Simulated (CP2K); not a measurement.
# C3H5OPSi (SMILES O=CC#C[SiH2]P) at PM6

What is the energy change on altering one bond length of C3H5OPSi at PM6? 

The calculation is run with CP2K 2026.2.

## (1) The structure to begin with

C3H5OPSi has 11 atoms, charge 0, and is taken as a singlet. As SMILES, `O=CC#C[SiH2]P`. Geometry: relaxed at GFN2-xTB. This is one conformer, not always the lowest.

Bond lengths: O1–C2 1.203 Å, C2–C3 1.430 Å, C3–C4 1.211 Å, C4–Si5 1.859 Å, Si5–P6 2.243 Å, C2–H7 1.110 Å, Si5–H8 1.464 Å, Si5–H9 1.464 Å, P6–H10 1.385 Å, P6–H11 1.385 Å. Some angles: O1–C2–C3 125.5°, C2–C3–C4 179.0°, C3–C4–Si5 175.9°, C4–Si5–P6 112.0°, O1–C2–H7 122.0°, C3–C2–H7 112.4°, C4–Si5–H8 106.8°, C4–Si5–H9 106.5°, P6–Si5–H8 109.1°, P6–Si5–H9 109.2°.

## (2) Energy and forces at PM6

Input file molecule.pdb:

```
HETATM    1 O    MOL A   1       2.691  -1.926  -1.336  1.00  0.00           O
HETATM    2 C    MOL A   1       2.416  -1.595  -0.213  1.00  0.00           C
HETATM    3 C    MOL A   1       1.295  -0.793   0.166  1.00  0.00           C
HETATM    4 C    MOL A   1       0.352  -0.114   0.508  1.00  0.00           C
HETATM    5 Si   MOL A   1      -1.132   0.934   0.904  1.00  0.00          SI
HETATM    6 P    MOL A   1      -2.397   1.317  -0.908  1.00  0.00           P
HETATM    7 H    MOL A   1       3.036  -1.895   0.658  1.00  0.00           H
HETATM    8 H    MOL A   1      -1.920   0.194   1.891  1.00  0.00           H
HETATM    9 H    MOL A   1      -0.618   2.208   1.411  1.00  0.00           H
HETATM   10 H    MOL A   1      -1.339   1.666  -1.730  1.00  0.00           H
HETATM   11 H    MOL A   1      -2.385   0.005  -1.351  1.00  0.00           H
END
```

Input file mol.inp:

```
&GLOBAL
 PROJECT mol
 RUN_TYPE ENERGY_FORCE
 PRINT_LEVEL MEDIUM
&END GLOBAL

&FORCE_EVAL
 METHOD QUICKSTEP
 &DFT
  CHARGE 0
  MULTIPLICITY 1
  &QS
   METHOD PM6
   EPS_DEFAULT 1.0E-10
   &SE
    &COULOMB
     CUTOFF [angstrom] 50
     RC_RANGE [angstrom] 0
    &END COULOMB
    &EXCHANGE
     CUTOFF [angstrom] 50
     RC_RANGE [angstrom] 0
    &END EXCHANGE
   &END SE
  &END QS
  &POISSON
   PERIODIC NONE
   POISSON_SOLVER ANALYTIC
  &END POISSON
  &SCF
   SCF_GUESS ATOMIC
   EPS_SCF 1.0E-07
   MAX_SCF 100
   ADDED_MOS 2
   &DIAGONALIZATION
    ALGORITHM STANDARD
   &END DIAGONALIZATION
   &MIXING
    METHOD DIRECT_P_MIXING
    ALPHA 0.4
   &END MIXING
  &END SCF
  &PRINT
   &MOMENTS
    PERIODIC F
    REFERENCE COM
    MAX_MOMENT 1
   &END MOMENTS
   &MO ON
    ENERGIES T
    OCCUPATION_NUMBERS T
    NDIGITS 6
    &EACH
     QS_SCF 0
    &END EACH
    ADD_LAST NUMERIC
   &END MO
   &HIRSHFELD OFF
   &END HIRSHFELD
  &END PRINT
 &END DFT
 &SUBSYS
  &CELL
   ABC [angstrom] 13.4 12.1 11.6
   PERIODIC NONE
  &END CELL
  &TOPOLOGY
   COORD_FILE_NAME molecule.pdb
   COORD_FILE_FORMAT PDB
   CONN_FILE_FORMAT OFF
   &CENTER_COORDINATES
   &END CENTER_COORDINATES
  &END TOPOLOGY
 &END SUBSYS
 &PRINT
  &FORCES ON
  &END FORCES
 &END PRINT
&END FORCE_EVAL
```

Started as:

```bash
$ OMP_NUM_THREADS=1 cp2k.psmp mol.inp > mol.out
```

The program printed:

```text
CP2K| version string:                                       CP2K version 2026.2
[...]
 GLOBAL| Method name                                                        CP2K
[...]
 GLOBAL| Run type                                                   ENERGY_FORCE
[...]
                             - Atoms:                                         11
[...]
                             - Spherical basis functions:                     39
[...]
 Number of electrons:                                                         32
[...]
     1 P_Mix/Diag. 0.40E+00    0.0     0.84250575       -26.8055565265 -2.68E+01
[...]
    22 DIIS/Diag.  0.59E-07    0.0     0.00000007       -34.7305884495 -2.13E-14
  *** SCF run converged in    22 steps ***
  Core-core repulsion energy [eV]:                           2063.50710536842826
  Core Hamiltonian energy [eV]:                             -1511.43833080098580
  Two-electron integral energy [eV]:                        -2994.27229686425699
  Electronic energy [eV]:                                   -3008.57447923311429
  Total energy [eV]:                                         -945.06737386468615
  Atomic reference energy [eV]:                               941.15118642298421
  Heat of formation [kcal/mol]:                               -90.30943497324985
[...]
 SE_DIPOLE| Moment [Debye]         -0.08660056      -0.21763077      -2.12579539
 SE_DIPOLE| Derivative [a.u.]       0.00000000       0.00000000       0.00000000
 ENERGY| Total FORCE_EVAL ( QS ) energy [hartree]            -34.730588449546325
 FORCES| Atomic forces [hartree/bohr]
 FORCES|   Atom     x               y               z               |f|
 FORCES|      1  7.22613330E-04 -2.48624089E-03 -1.43412024E-02   1.45730453E-02
 FORCES|      2  8.10976242E-03 -3.03896110E-03  1.59370538E-02   1.81381701E-02
 FORCES|      3 -1.10293720E-02  7.44903966E-03  4.68342406E-04   1.33174541E-02
 FORCES|      4 -1.15015203E-02  7.06805364E-03 -1.79873834E-03   1.36190239E-02
 FORCES|      5 -4.36411686E-02  9.69082667E-03 -7.72910339E-02   8.92881159E-02
 FORCES|      6  3.95276312E-02  1.23968108E-03  1.15029798E-01   1.21638090E-01
 FORCES|      7  1.84726938E-03 -1.37787317E-03 -3.65896528E-04   2.33341357E-03
 FORCES|      8 -3.31401560E-03 -2.48675321E-03  5.37009511E-03   6.78266632E-03
 FORCES|      9  1.68030467E-03  5.46356261E-03  3.40366546E-03   6.65273468E-03
 FORCES|     10  3.16594604E-02  2.53968288E-02 -3.15335374E-02   5.13973182E-02
 FORCES|     11 -1.40609649E-02 -4.69181641E-02 -1.48785465E-02   5.11898036E-02
 FORCES| Sum    -5.55111512E-16  8.39606162E-16  1.22124533E-15
 FORCES| Total atomic force                                       1.58256989E-15
[...]
```

Wall time 0.3 s (1 thread of Arm Neoverse V1, shared host).

## (3) The distorted shape

Input file molecule.pdb:

```
HETATM    1 O    MOL A   1       3.364  -2.408  -1.563  1.00  0.00           O
HETATM    2 C    MOL A   1       3.089  -2.076  -0.440  1.00  0.00           C
HETATM    3 C    MOL A   1       1.295  -0.793   0.166  1.00  0.00           C
HETATM    4 C    MOL A   1       0.352  -0.114   0.508  1.00  0.00           C
HETATM    5 Si   MOL A   1      -1.132   0.934   0.904  1.00  0.00          SI
HETATM    6 P    MOL A   1      -2.397   1.317  -0.908  1.00  0.00           P
HETATM    7 H    MOL A   1       3.708  -2.377   0.431  1.00  0.00           H
HETATM    8 H    MOL A   1      -1.920   0.194   1.891  1.00  0.00           H
HETATM    9 H    MOL A   1      -0.618   2.208   1.411  1.00  0.00           H
HETATM   10 H    MOL A   1      -1.339   1.666  -1.730  1.00  0.00           H
HETATM   11 H    MOL A   1      -2.385   0.005  -1.351  1.00  0.00           H
END
```

Input file mol.inp:

```
&FORCE_EVAL
    METHOD QUICKSTEP
    &DFT
        CHARGE 0
        MULTIPLICITY 1
        &QS
            METHOD PM6
            EPS_DEFAULT 1.0E-10
            &SE
                &COULOMB
                    CUTOFF [angstrom] 50
                    RC_RANGE [angstrom] 0
                &END COULOMB
                &EXCHANGE
                    CUTOFF [angstrom] 50
                    RC_RANGE [angstrom] 0
                &END EXCHANGE
            &END SE
        &END QS
        &POISSON
            PERIODIC NONE
            POISSON_SOLVER ANALYTIC
        &END POISSON
        ! self-consistent field
        &SCF
            SCF_GUESS ATOMIC
            EPS_SCF 1.0E-07
            MAX_SCF 100
            ADDED_MOS 2
            &DIAGONALIZATION
                ALGORITHM STANDARD
            &END DIAGONALIZATION
            &MIXING
                METHOD DIRECT_P_MIXING
                ALPHA 0.4
            &END MIXING
        &END SCF
        ! extra output
        &PRINT
            &MOMENTS
                PERIODIC F
                REFERENCE COM
                MAX_MOMENT 1
            &END MOMENTS
            &MO ON
                ENERGIES T
                OCCUPATION_NUMBERS T
                NDIGITS 6
                &EACH
                    QS_SCF 0
                &END EACH
                ADD_LAST NUMERIC
            &END MO
            &HIRSHFELD OFF
            &END HIRSHFELD
        &END PRINT
    &END DFT
    ! structure
    &SUBSYS
        ! box in angstrom
        &CELL
            ABC [angstrom] 14.1 12.6 11.6
            PERIODIC NONE
        &END CELL
        &TOPOLOGY
            COORD_FILE_NAME molecule.pdb
            COORD_FILE_FORMAT PDB
            CONN_FILE_FORMAT OFF
            &CENTER_COORDINATES
            &END CENTER_COORDINATES
        &END TOPOLOGY
    &END SUBSYS
    ! extra output
    &PRINT
        &FORCES ON
        &END FORCES
    &END PRINT
&END FORCE_EVAL
&GLOBAL
    PROJECT_NAME mol
    RUN_TYPE ENERGY_FORCE
    PRINT_LEVEL MEDIUM
&END GLOBAL
```

Started as:

```bash
$ OMP_NUM_THREADS=1 cp2k.psmp -i mol.inp -o mol.out
```

The program printed:

```text
CP2K| version string:                                       CP2K version 2026.2
[...]
 GLOBAL| Method name                                                        CP2K
[...]
 GLOBAL| Run type                                                   ENERGY_FORCE
[...]
                             - Atoms:                                         11
[...]
                             - Spherical basis functions:                     39
[...]
 Number of electrons:                                                         32
[...]
     1 P_Mix/Diag. 0.40E+00    0.0     0.85893641       -27.0135119319 -2.70E+01
[...]
    19 DIIS/Diag.  0.55E-07    0.0     0.00000008       -34.5786067068 -2.20E-13
  *** SCF run converged in    19 steps ***
  Core-core repulsion energy [eV]:                           1902.93861103519407
  Core Hamiltonian energy [eV]:                             -1502.40494001979914
  Two-electron integral energy [eV]:                        -2682.93082267985710
  Electronic energy [eV]:                                   -2843.87035135972792
  Total energy [eV]:                                         -940.93174032453351
  Atomic reference energy [eV]:                               941.15118642298421
  Heat of formation [kcal/mol]:                                 5.06054765079393
[...]
 SE_DIPOLE| Moment [Debye]         -4.38476690       2.85761016      -0.48764901
 SE_DIPOLE| Derivative [a.u.]       0.00000000       0.00000000       0.00000000
 ENERGY| Total FORCE_EVAL ( QS ) energy [hartree]            -34.578606706833305
 FORCES| Atomic forces [hartree/bohr]
 FORCES|   Atom     x               y               z               |f|
 FORCES|      1 -3.62463289E-02  3.10358593E-02  5.11719477E-02   6.99684869E-02
 FORCES|      2 -8.93277870E-03  2.34804747E-03 -2.77700468E-02   2.92657370E-02
 FORCES|      3  4.71024239E-02 -3.37500651E-02 -1.72356160E-02   6.04547077E-02
 FORCES|      4 -1.60179496E-03 -5.24435677E-04 -7.59811165E-03   7.78280672E-03
 FORCES|      5 -2.74357440E-02 -1.10374540E-03 -7.89520375E-02   8.35904452E-02
 FORCES|      6  3.70371036E-02  2.50983897E-03  1.13604140E-01   1.19515467E-01
 FORCES|      7 -2.27641593E-02  1.56603921E-02  2.88372222E-03   2.77807610E-02
 FORCES|      8 -5.11553740E-03 -9.37801090E-04  5.67719060E-03   7.69926535E-03
 FORCES|      9 -4.45064570E-04  6.60558065E-03  3.80181228E-03   7.63449768E-03
 FORCES|     10  3.19157015E-02  2.50131561E-02 -3.10726041E-02   5.10859736E-02
 FORCES|     11 -1.35138211E-02 -4.68568274E-02 -1.45103964E-02   5.08796348E-02
 FORCES| Sum     8.39606162E-16  5.27355937E-16 -8.32667268E-17
 FORCES| Total atomic force                                       9.94975447E-16
[...]
```

It took 0.3 s on 1 thread of Arm Neoverse V1, shared host.

## (4) Outcome

Level: PM6.

```
                                                         quantity           value
                                        first shape: total energy    -34.73059 Eh
                                       first shape: dipole moment          2.14 D
                                         first shape: HOMO energy        -9.92 eV
                                         first shape: LUMO energy        -0.86 eV
                                       first shape: HOMO–LUMO gap         9.06 eV
           first shape: heat of formation at this unrelaxed shape  -90.3 kcal/mol
                            first shape: largest force on an atom      6.255 eV/Å
                                    distorted shape: total energy    -34.57861 Eh
                                   distorted shape: dipole moment          5.26 D
                                     distorted shape: HOMO energy        -9.26 eV
                                     distorted shape: LUMO energy        -1.71 eV
                                   distorted shape: HOMO–LUMO gap         7.55 eV
       distorted shape: heat of formation at this unrelaxed shape    5.1 kcal/mol
                        distorted shape: largest force on an atom      6.146 eV/Å
energy change with the C2–C3 bond stretched from 1.430 to 2.287 Å        4.136 eV
```

What this shows: One bond (distorted shape) is far stretched, which a spin-restricted single reference describes badly. With the C2–C3 bond stretched from 1.430 to 2.287 Å the energy rises by 4.14 eV (95 kcal/mol). The first shape isn't relaxed at this level, so the change isn't measured from a minimum. A restricted reference can't describe the breaking bond well at this length. The largest force (first shape) is 6.25 eV/Å: too large for a shape near rest, so the state or the gradient is in doubt.
